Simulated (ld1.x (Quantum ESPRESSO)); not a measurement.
**Pseudopotential generation for Os: ultrasoft, PBE**

Do these settings give a usable potential? It is generated, then checked for transferability, scattering, ghosts and hardness.

The numbers are computed with ld1.x (Quantum ESPRESSO) 7.5 (PBE, scalar-relativistic, spin-unpolarised reference atom).

## 1. The atom and the settings

Typed settings, in words:

| Property | Result |
| --- | --- |
| element | osmium (Os, Z = 76) |
| type | ultrasoft |
| frozen core | [Kr] 4d10 |
| valence charge | 30 |
| reference configuration | 4f14 5s2 5p6 5d6 6s2 6p0 |
| partial waves | 5s (bound): rcut 1.30, rcutus 1.55 bohr; 6s (bound): rcut 1.30, rcutus 1.55 bohr; 5p (bound): rcut 1.60, rcutus 1.75 bohr; 6p (bound, empty): rcut 1.60, rcutus 1.75 bohr; 5d (bound): rcut 1.95, rcutus 2.20 bohr; 5d channel at 4.8 Ry: rcut 1.95, rcutus 2.20 bohr; 4f (bound): rcut 0.70, rcutus 0.85 bohr; 4f channel at -3.25 Ry: rcut 0.70, rcutus 0.85 bohr |
| local potential | all-electron potential smoothed inside 1.60 bohr (lloc = -1) |
| core correction | not asked for |
| augmentation charge | built from norm-conserving waves at rcut, not smoothed further |

The outer shells as boxes (Hund's rule for the drawing; the calculation is spin-unpolarised):

```
[Kr] core
4d [↑↓][↑↓][↑↓][↑↓][↑↓]
4f [↑↓][↑↓][↑↓][↑↓][↑↓][↑↓][↑↓]
5s [↑↓]
5p [↑↓][↑↓][↑↓]
5d [↑↓][↑ ][↑ ][↑ ][↑ ]
6s [↑↓]
6p [  ][  ][  ]
```

## 2. The generation run

Input file Os.in:

```
 &input
   title='Os', zed=76., rel=1, dft='PBE', iswitch=3,
   config='[Xe] 4f14 5d6 6s2 6p0',
   nld=4, rlderiv=2.40, eminld=-9.0, emaxld=5.0, deld=0.04
 /
 &inputp
   pseudotype=3, tm=.true., lloc=-1, rcloc=1.60,
   nlcc=.false.,
   file_pseudopw='Os.UPF', file_wfcaegen='ae.wfc', file_wfcncgen='nc.wfc', file_beta='beta', file_chi='chi', file_wfcusgen='us.wfc'
 /
8
5S  1  0   2.00   0.00  1.30  1.55  0.0
6S  2  0   2.00   0.00  1.30  1.55  0.0
5P  2  1   6.00   0.00  1.60  1.75  0.0
6P  3  1   0.00   0.00  1.60  1.75  0.0
5D  3  2   6.00   0.00  1.95  2.20  0.0
5D  3  2   0.00   4.80  1.95  2.20  0.0
4F  4  3  14.00   0.00  0.70  0.85  0.0
4F  4  3   0.00  -3.25  0.70  0.85  0.0
 &test
   configts(1)='4f14 5s2 5p6 5d6 6s2 6p0'
 /
```

Started as:

```bash
$ ld1.x < Os.in > Os.out
```

Output in Os.out (without the banner and most projector matrices):

```text
     Program LD1 v.7.5
     --------------------------- All-electron run ----------------------------

     Os
     scalar relativistic calculation

     atomic number is 76.00
     dft =PBE   lsd =0 sic =0 latt =0  beta=0.20 tr2=1.0E-14
     Exchange-correlation= PBE
                           (   1   4   3   4   0   0   0)
     mesh =1275 r(mesh) =  98.91557 a.u. xmin = -7.00 dx = 0.01250
     1 Ry =  13.60569312 eV, c = 137.03599908

     n l     nl                  e(Ry)          e(Ha)          e(eV)
     1 0     1S 1( 2.00)     -5430.1462     -2715.0731    -73880.9027
     2 0     2S 1( 2.00)      -945.6987      -472.8494    -12866.8869
     2 1     2P 1( 6.00)      -823.3600      -411.6800    -11202.3830
     3 0     3S 1( 2.00)      -220.0785      -110.0393     -2994.3208
     3 1     3P 1( 6.00)      -184.1637       -92.0819     -2505.6750
     4 0     4S 1( 2.00)       -46.4449       -23.2225      -631.9155
     4 1     4P 1( 6.00)       -34.6678       -17.3339      -471.6795
     3 2     3D 1(10.00)      -144.0773       -72.0387     -1960.2717
     5 0     5S 1( 2.00)        -6.7289        -3.3645       -91.5514
     5 1     5P 1( 6.00)        -3.7366        -1.8683       -50.8392
     4 2     4D 1(10.00)       -20.0549       -10.0275      -272.8609
     4 3     4F 1(14.00)        -3.8204        -1.9102       -51.9789
     5 2     5D 1( 6.00)        -0.4597        -0.2299        -6.2549
     6 0     6S 1( 2.00)        -0.4518        -0.2259        -6.1465
     6 1     6P 1( 0.00)        -0.0933        -0.0466        -1.2693

     final scf error:  2.4E-15 reached in  25 iterations

     Etot =  -34507.716204 Ry,  -17253.858102 Ha, -469501.397054 eV

     Ekin =   38256.971299 Ry,   19128.485650 Ha,  520512.611316 eV
     Encl =  -85532.524044 Ry,  -42766.262022 Ha,-1163729.274172 eV
     Eh   =   13444.156886 Ry,    6722.078443 Ha,  182917.072883 eV
     Exc  =    -676.320346 Ry,    -338.160173 Ha,   -9201.807080 eV

     normalization and overlap integrals

     s(1S/1S) =  1.000000  <r> =   0.0177  <r2> =    0.0004  r(max) =   0.0110
     s(2S/2S) =  1.000000  <r> =   0.0749  <r2> =    0.0066  r(max) =   0.0636
     s(2P/2P) =  1.000000  <r> =   0.0673  <r2> =    0.0055  r(max) =   0.0520
     s(3S/3S) =  1.000000  <r> =   0.1939  <r2> =    0.0430  r(max) =   0.1794
     s(3P/3P) =  1.000000  <r> =   0.1945  <r2> =    0.0439  r(max) =   0.1772
     s(4S/4S) =  1.000000  <r> =   0.4318  <r2> =    0.2104  r(max) =   0.4042
     s(4P/4P) =  1.000000  <r> =   0.4594  <r2> =    0.2400  r(max) =   0.4250
     s(3D/3D) =  1.000000  <r> =   0.1762  <r2> =    0.0364  r(max) =   0.1450
     s(5S/5S) =  1.000000  <r> =   1.0059  <r2> =    1.1360  r(max) =   0.9110
     s(5P/5P) =  1.000000  <r> =   1.1696  <r2> =    1.5498  r(max) =   1.0323
     s(4D/4D) =  1.000000  <r> =   0.4890  <r2> =    0.2767  r(max) =   0.4357
     s(4F/4F) =  1.000000  <r> =   0.5565  <r2> =    0.3822  r(max) =   0.4042
     s(5D/5D) =  1.000000  <r> =   1.8168  <r2> =    3.9997  r(max) =   1.3590
     s(6S/6S) =  1.000000  <r> =   2.9803  <r2> =   10.1824  r(max) =   2.4763
     s(6P/6P) =  1.000000  <r> =   4.6965  <r2> =   26.2011  r(max) =   3.5582

     ------------------------ End of All-electron run ------------------------

     --------------------- Generating US pseudopotential ---------------------

      Generating local potential from pseudized AE potential:
      Matching radius rcloc =   1.6000

      Local pseudo, rcloc= 1.599 Estimated cut-off energy=     9.90 Ry

      Wfc   5S  rcut= 1.309  Using Troullier-Martins method
      Wfc-us  5S rcutus= 1.559  Estimated cut-off energy=    22.62 Ry

      Wfc   6S  rcut= 1.309  Using Troullier-Martins method
      Wfc-us  6S rcutus= 1.559  Estimated cut-off energy=    45.05 Ry

      Wfc   5P  rcut= 1.599  Using Troullier-Martins method
      Wfc-us  5P rcutus= 1.767  Estimated cut-off energy=    27.26 Ry

      Wfc   6P  rcut= 1.599  Using Troullier-Martins method
      Wfc-us  6P rcutus= 1.767  Estimated cut-off energy=    49.60 Ry

      Wfc   5D  rcut= 1.953  Using Troullier-Martins method
      Wfc-us  5D rcutus= 2.213  Estimated cut-off energy=    23.79 Ry

      Wfc   5D  rcut= 1.953  Using Troullier-Martins method
      Wfc-us  5D rcutus= 2.213  Estimated cut-off energy=    22.79 Ry

      Wfc   4F  rcut= 0.701  Using Troullier-Martins method
      Wfc-us  4F rcutus= 0.856  Estimated cut-off energy=   218.48 Ry

      Wfc   4F  rcut= 0.701  Using Troullier-Martins method
      Wfc-us  4F rcutus= 0.856  Estimated cut-off energy=   224.03 Ry

     ------------------- End of pseudopotential generation -------------------

     [... the all-electron block is printed once more ...]


     Computing logarithmic derivative in   2.40016

       Warning: n=4, l=3 expected 0 nodes, found 1
       Setting wfc to zero for this iteration
       (This warning will only be printed once per wavefunction)

     Computing logarithmic derivative in   2.40016
     Computing the partial wave expansion
     R is outside the sphere for l=    0 j= 0.00
     R is outside the sphere for l=    0 j= 0.00
     R is outside the sphere for l=    1 j= 0.00
     R is outside the sphere for l=    1 j= 0.00
     R is outside the sphere for l=    2 j= 0.00
     R is outside the sphere for l=    2 j= 0.00
     R is outside the sphere for l=    3 j= 0.00
     R is outside the sphere for l=    3 j= 0.00

     ---------------------- Testing the pseudopotential ----------------------

     Os
     scalar relativistic calculation

     atomic number is 76.00   valence charge is 30.00
     dft =PBE   lsd =0 sic =0 latt =0  beta=0.20 tr2=1.0E-14
     mesh =1275 r(mesh) =  98.91557 xmin = -7.00 dx = 0.01250

     n l     nl             e AE (Ry)        e PS (Ry)    De AE-PS (Ry)
     4 3     4F   1(14.00)       -3.82038       -4.00084        0.18046  !
     1 0     5S   1( 2.00)       -6.72891       -6.86295        0.13405  !
     2 1     5P   1( 6.00)       -3.73661       -3.86649        0.12987  !
     3 2     5D   1( 6.00)       -0.45972       -0.56976        0.11003  !
     2 0     6S   1( 2.00)       -0.45176       -0.35938       -0.09238  !
     3 1     6P   1( 0.00)       -0.09329       -0.09163       -0.00166

     eps = 6.5E-15  iter = 52

     Etot =  -34507.716204 Ry,  -17253.858102 Ha, -469501.397054 eV
     Etotps =  -888.913635 Ry,    -444.456818 Ha,  -12094.286133 eV

     Ekin =     317.643596 Ry,     158.821798 Ha,    4321.761291 eV
     Encl =   -1893.169593 Ry,    -946.584796 Ha,  -25757.884510 eV
     Ehrt =     811.717501 Ry,     405.858750 Ha,   11043.979217 eV
     Ecxc =     -64.908155 Ry,     -32.454078 Ha,    -883.120444 eV
     Epseu=     -60.196984 Ry,     -30.098492 Ha,    -819.021687 eV

     ---------------------- End of pseudopotential test ----------------------
```

Wall time 3 s (1 thread of Neoverse-V2, shared host). (Generation and the later configuration tests together.)

Partial waves on a coarse radial grid (AE all-electron, PS pseudo):

| r (bohr) | 6p AE | 6p PS | 6s AE | 6s PS |
| --- | --- | --- | --- | --- |
| 0.110 | -0.0607 | -0.0189 | -0.0911 | -0.1917 |
| 0.220 | -0.0007 | -0.0714 | 0.0092 | -0.3614 |
| 0.330 | 0.1121 | -0.1462 | 0.1948 | -0.4908 |
| 0.440 | 0.0843 | -0.2274 | 0.0981 | -0.5677 |
| 0.550 | -0.0133 | -0.2982 | -0.0978 | -0.5881 |
| 0.660 | -0.1081 | -0.3450 | -0.2476 | -0.5555 |
| 0.770 | -0.1702 | -0.3596 | -0.3087 | -0.4793 |
| 0.880 | -0.1948 | -0.3410 | -0.2904 | -0.3725 |
| 0.990 | -0.1879 | -0.2942 | -0.2168 | -0.2487 |
| 1.100 | -0.1580 | -0.2282 | -0.1118 | -0.1196 |
| 1.210 | -0.1131 | -0.1536 | 0.0059 | 0.0067 |
| 1.320 | -0.0600 | -0.0789 | 0.1234 | 0.1252 |
| 1.430 | -0.0033 | -0.0096 | 0.2331 | 0.2336 |
| 1.540 | 0.0537 | 0.0526 | 0.3306 | 0.3306 |
| 1.650 | 0.1088 | 0.1088 | 0.4140 | 0.4140 |
| 1.760 | 0.1606 | 0.1606 | 0.4833 | 0.4833 |
| 1.870 | 0.2085 | 0.2085 | 0.5389 | 0.5389 |
| 1.980 | 0.2521 | 0.2521 | 0.5820 | 0.5820 |
| 2.090 | 0.2913 | 0.2913 | 0.6139 | 0.6139 |
| 2.200 | 0.3262 | 0.3262 | 0.6359 | 0.6359 |
| 2.310 | 0.3569 | 0.3569 | 0.6494 | 0.6494 |
| 2.420 | 0.3838 | 0.3838 | 0.6556 | 0.6556 |
| 2.530 | 0.4069 | 0.4069 | 0.6557 | 0.6557 |
| 2.640 | 0.4266 | 0.4266 | 0.6506 | 0.6506 |
| 2.750 | 0.4432 | 0.4432 | 0.6412 | 0.6412 |
| 2.860 | 0.4569 | 0.4569 | 0.6284 | 0.6284 |

[end of part 1 of 2]
